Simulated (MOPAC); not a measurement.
**PM6 run of C9H7Li (LiInd)**

What is the electrostatic solvation energy at fixed shape (COSMO, acetone) of C9H7Li (LiInd) at PM6? 

The results are computed with MOPAC 23.2.5.

5 further runs of the same task are left out: 5 set aside as unsound or not needed.

## Step 1: The structure to begin with

The species is C9H7Li (17 atoms), meant as a singlet with charge 0. SMILES: `c1cc[c]23->[Li+]456<-[cH]([cH]->4[c]->52c1)[cH-]->63`. The shape comes from GFN2-xTB, which is rough for such elements, and wasn't checked as a minimum. This is one conformer, not always the lowest.

Some bond lengths: Li1–C2 2.175 Å, Li1–C3 2.150 Å, C2–C3 1.408 Å, Li1–C4 2.165 Å, C3–C4 1.410 Å, C4–C5 1.418 Å, C5–C6 1.406 Å, C6–C7 1.371 Å, C7–C8 1.405 Å, C8–C9 1.371 Å, C2–C10 1.418 Å, C5–C10 1.442 Å, C9–C10 1.406 Å, C2–H11 1.080 Å, C3–H12 1.082 Å, C4–H13 1.080 Å. Some angles: Li1–C2–C3 70.0°, Li1–C2–C10 73.8°, C3–C2–C10 107.4°, C2–Li1–C3 38.0°, C2–Li1–C4 64.1°, C3–Li1–C4 38.1°, Li1–C3–C2 72.0°, Li1–C3–C4 71.5°, C2–C3–C4 109.7°, Li1–C4–C3 70.3°.

## Step 2: Energy and gradient at PM6

calc.mop reads:

```
PM6 1SCF BONDS GRADIENTS DISP AUX(PRECISION=6) THREADS=1
LiInd, PM6

Li    -0.949290 1    -0.925850 1    -1.816910 1
C     -0.304040 1    -1.926720 1     0.002720 1
C     -1.689930 1    -1.681150 1     0.054310 1
C     -1.928640 1    -0.292290 1     0.007420 1
C     -0.666520 1     0.354260 1    -0.006530 1
C     -0.287800 1     1.705810 1     0.073130 1
C      1.042690 1     2.025590 1     0.151800 1
C      2.033300 1     1.028760 1     0.147470 1
C      1.704470 1    -0.299340 1     0.064250 1
C      0.350060 1    -0.668890 1    -0.010490 1
H      0.169420 1    -2.878130 1     0.194540 1
H     -2.442260 1    -2.429650 1     0.264100 1
H     -2.875050 1     0.184960 1     0.213000 1
H     -1.045250 1     2.479220 1     0.111090 1
H      1.344800 1     3.061000 1     0.232270 1
H      3.070630 1     1.324130 1     0.222820 1
H      2.473400 1    -1.061720 1     0.095010 1
```

On the command line:

```sh
$ mopac calc.mop
```

calc.out, cut to the lines that bear on the results:

```text
MOPAC v23.2.5
PM6 CALCULATION RESULTS
[...]
           Empirical Formula: C9 H7 Li  =    17 atoms
      MOLECULAR POINT GROUP   :   Cs
[...]
     SCF FIELD WAS ACHIEVED
[...]
                              SUM =         57.01411 KCAL/MOL = FINAL HEAT OF FORMATION
          TOTAL ENERGY            =      -1201.95601 EV
          ELECTRONIC ENERGY       =      -6019.08469 EV
          CORE-CORE REPULSION     =       4817.12868 EV
          COSMO AREA              =        166.51 SQUARE ANGSTROMS
          COSMO VOLUME            =        171.15 CUBIC ANGSTROMS
          GRADIENT NORM           =        145.55000          =       35.30106 PER ATOM
          IONIZATION POTENTIAL    =          7.505600 EV
          HOMO LUMO ENERGIES (EV) =         -7.506  0.615
          NO. OF FILLED LEVELS    =         22
          MOLECULAR WEIGHT        =        122.0943         POINT GROUP:  Cs
[...]
                             CARTESIAN COORDINATES
   1   Li       -0.949290000    -0.925850000    -1.816910000
   2    C       -0.304040000    -1.926720000     0.002720000
   3    C       -1.689930000    -1.681150000     0.054310000
   4    C       -1.928640000    -0.292290000     0.007420000
   5    C       -0.666520000     0.354260000    -0.006530000
   6    C       -0.287800000     1.705810000     0.073130000
   7    C        1.042690000     2.025590000     0.151800000
   8    C        2.033300000     1.028760000     0.147470000
   9    C        1.704470000    -0.299340000     0.064250000
  10    C        0.350060000    -0.668890000    -0.010490000
  11    H        0.169420000    -2.878130000     0.194540000
  12    H       -2.442260000    -2.429650000     0.264100000
  13    H       -2.875050000     0.184960000     0.213000000
[...]
              NET ATOMIC CHARGES AND DIPOLE CONTRIBUTIONS
  ATOM NO.   TYPE          CHARGE      No. of ELECS.   s-Pop       p-Pop
    1         Li           0.868534        0.1315     0.11481     0.01666
    2          C          -0.454710        4.4547     1.09603     3.35868
    3          C          -0.167810        4.1678     1.09924     3.06857
    4          C          -0.459996        4.4600     1.09635     3.36364
    5          C          -0.069647        4.0696     1.07641     2.99323
    6          C          -0.161055        4.1611     1.09700     3.06405
    7          C          -0.172181        4.1722     1.09497     3.07721
    8          C          -0.173712        4.1737     1.09491     3.07880
    9          C          -0.159230        4.1592     1.09705     3.06218
   10          C          -0.072003        4.0720     1.07640     2.99561
   11          H           0.165871        0.8341     0.83413
   12          H           0.139842        0.8602     0.86016
[...]
 DIPOLE           X         Y         Z       TOTAL
 POINT-CHG.    -1.187    -1.138    -7.057     7.247
 HYBRID         0.019     0.013     0.529     0.529
 SUM           -1.168    -1.125    -6.529     6.727
[...]
 * JOB ENDED NORMALLY *
[...]
```

It took 0.04 s on 1 thread of Arm Neoverse N1, shared host.

## Step 3: A single-point energy at PM6 (COSMO acetone)

mol.sdf reads:

```

     RDKit          3D

 17 22  0  0  0  0  0  0  0  0999 V2000
   -0.9493   -0.9258   -1.8169 Li  0  0  0  0  0  5  0  0  0  0  0  0
   -0.3040   -1.9267    0.0027 C   0  0  2  0  0  0  0  0  0  0  0  0
   -1.6899   -1.6811    0.0543 C   0  0  1  0  0  0  0  0  0  0  0  0
   -1.9286   -0.2923    0.0074 C   0  0  1  0  0  0  0  0  0  0  0  0
   -0.6665    0.3543   -0.0065 C   0  0  2  0  0  0  0  0  0  0  0  0
   -0.2878    1.7058    0.0731 C   0  0  0  0  0  0  0  0  0  0  0  0
    1.0427    2.0256    0.1518 C   0  0  0  0  0  0  0  0  0  0  0  0
    2.0333    1.0288    0.1475 C   0  0  0  0  0  0  0  0  0  0  0  0
    1.7045   -0.2993    0.0643 C   0  0  0  0  0  0  0  0  0  0  0  0
    0.3501   -0.6689   -0.0105 C   0  0  2  0  0  0  0  0  0  0  0  0
    0.1694   -2.8781    0.1945 H   0  0  0  0  0  0  0  0  0  0  0  0
   -2.4423   -2.4297    0.2641 H   0  0  0  0  0  0  0  0  0  0  0  0
   -2.8750    0.1850    0.2130 H   0  0  0  0  0  0  0  0  0  0  0  0
   -1.0453    2.4792    0.1111 H   0  0  0  0  0  0  0  0  0  0  0  0
    1.3448    3.0610    0.2323 H   0  0  0  0  0  0  0  0  0  0  0  0
    3.0706    1.3241    0.2228 H   0  0  0  0  0  0  0  0  0  0  0  0
    2.4734   -1.0617    0.0950 H   0  0  0  0  0  0  0  0  0  0  0  0
  2  1  1  0
  3  2  1  0
  3  1  1  0
  4  3  1  0
  4  1  1  0
  5  4  1  0
  5  1  1  0
  5  6  1  6
  7  6  1  0
  8  7  1  0
  9  8  1  0
 10  9  1  6
 10  5  1  0
 10  2  1  0
 10  1  1  0
  2 11  1  6
  3 12  1  6
  4 13  1  6
 14  6  1  0
 15  7  1  0
 16  8  1  0
 17  9  1  0
M  CHG  5   1  -2   6   1   7   1   8  -1   9   1
M  END
$$$$
```

input.mop reads:

```
PM6 MULLIK PRECISE EPS=20.5 1SCF AUX(PRECISION=9) THREADS=1


Li -0.94930 1 -0.92580 1 -1.81690 1
C  -0.30400 1 -1.92670 1  0.00270 1
C  -1.68990 1 -1.68110 1  0.05430 1
C  -1.92860 1 -0.29230 1  0.00740 1
C  -0.66650 1  0.35430 1 -0.00650 1
C  -0.28780 1  1.70580 1  0.07310 1
C   1.04270 1  2.02560 1  0.15180 1
C   2.03330 1  1.02880 1  0.14750 1
C   1.70450 1 -0.29930 1  0.06430 1
C   0.35010 1 -0.66890 1 -0.01050 1
H   0.16940 1 -2.87810 1  0.19450 1
H  -2.44230 1 -2.42970 1  0.26410 1
H  -2.87500 1  0.18500 1  0.21300 1
H  -1.04530 1  2.47920 1  0.11110 1
H   1.34480 1  3.06100 1  0.23230 1
H   3.07060 1  1.32410 1  0.22280 1
H   2.47340 1 -1.06170 1  0.09500 1
```

On the command line:

```sh
$ obabel mol.sdf -omop -xk "PM6 MULLIK PRECISE EPS=20.5 1SCF AUX(PRECISION=9) THREADS=1" -O input.mop
$ mopac input.mop
```

input.out, cut to the lines that bear on the results:

```text
MOPAC v23.2.5
PM6 CALCULATION RESULTS
[...]
           Empirical Formula: C9 H7 Li  =    17 atoms
      MOLECULAR POINT GROUP   :   Cs
[...]
     SCF FIELD WAS ACHIEVED
[...]
          FINAL HEAT OF FORMATION =         42.13347 KCAL/MOL =     176.28643 KJ/MOL
          VAN DER WAALS AREA      =        166.51 SQUARE ANGSTROMS
          DIELECTRIC ENERGY       =         -0.68570 EV
          COSMO AREA              =        166.51 SQUARE ANGSTROMS
          COSMO VOLUME            =        171.15 CUBIC ANGSTROMS
          IONIZATION POTENTIAL    =          7.908277 EV
          HOMO LUMO ENERGIES (EV) =         -7.908  0.205
          NO. OF FILLED LEVELS    =         22
          MOLECULAR WEIGHT        =        122.0943         POINT GROUP:  Cs
[...]
              NET ATOMIC CHARGES AND DIPOLE CONTRIBUTIONS
  ATOM NO.   TYPE          CHARGE      No. of ELECS.   s-Pop       p-Pop
    1         Li           0.886188        0.1138     0.10010     0.01371
    2          C          -0.456325        4.4563     1.09646     3.35987
    3          C          -0.163197        4.1632     1.10106     3.06213
    4          C          -0.458861        4.4589     1.09672     3.36214
    5          C          -0.077877        4.0779     1.07699     3.00089
    6          C          -0.167197        4.1672     1.09906     3.06814
    7          C          -0.191596        4.1916     1.09686     3.09474
    8          C          -0.192664        4.1927     1.09678     3.09588
    9          C          -0.165790        4.1658     1.09908     3.06671
   10          C          -0.079704        4.0797     1.07696     3.00275
   11          H           0.167144        0.8329     0.83286
   12          H           0.146902        0.8531     0.85310
[...]
 DIPOLE           X         Y         Z       TOTAL
 POINT-CHG.    -1.462    -1.392    -7.201     7.479
 HYBRID         0.016     0.013     0.180     0.181
 SUM           -1.446    -1.380    -7.021     7.300
[...]
 * JOB ENDED NORMALLY *
[...]
```

Run time: 0.06 s. Hardware: 1 thread of Arm Neoverse N1, shared host.

## Step 4: Summary of results

At PM6:

| quantity | value |
| --- | --- |
| gas phase: total energy | -44.17107 Eh |
| gas phase: dipole moment | 6.73 D |
| gas phase: HOMO energy | -7.51 eV |
| gas phase: LUMO energy | 0.61 eV |
| gas phase: HOMO–LUMO gap | 8.12 eV |
| gas phase: heat of formation at this unrelaxed shape | 57.0 kcal/mol |
| gas phase: largest force on an atom | 4.721 eV/Å |
| COSMO, acetone: dipole moment | 7.30 D |
| COSMO, acetone: HOMO energy | -7.91 eV |
| COSMO, acetone: LUMO energy | 0.20 eV |
| COSMO, acetone: HOMO–LUMO gap | 8.11 eV |
| COSMO, acetone: heat of formation | 42.1 kcal/mol |
| energy change from gas to solvent at fixed shape | -0.645 eV |

What this shows: The solvent model (COSMO, acetone) lowers the energy by 0.65 eV (−14.9 kcal/mol) at the same shape. It holds the electrostatic part alone, without cavity or dispersion terms. The largest force (gas phase) is 4.72 eV/Å: the shape isn't a stationary point for this species at this level. Mulliken charges (COSMO, acetone) run from -0.53 on C4 to +0.97 on Li1.
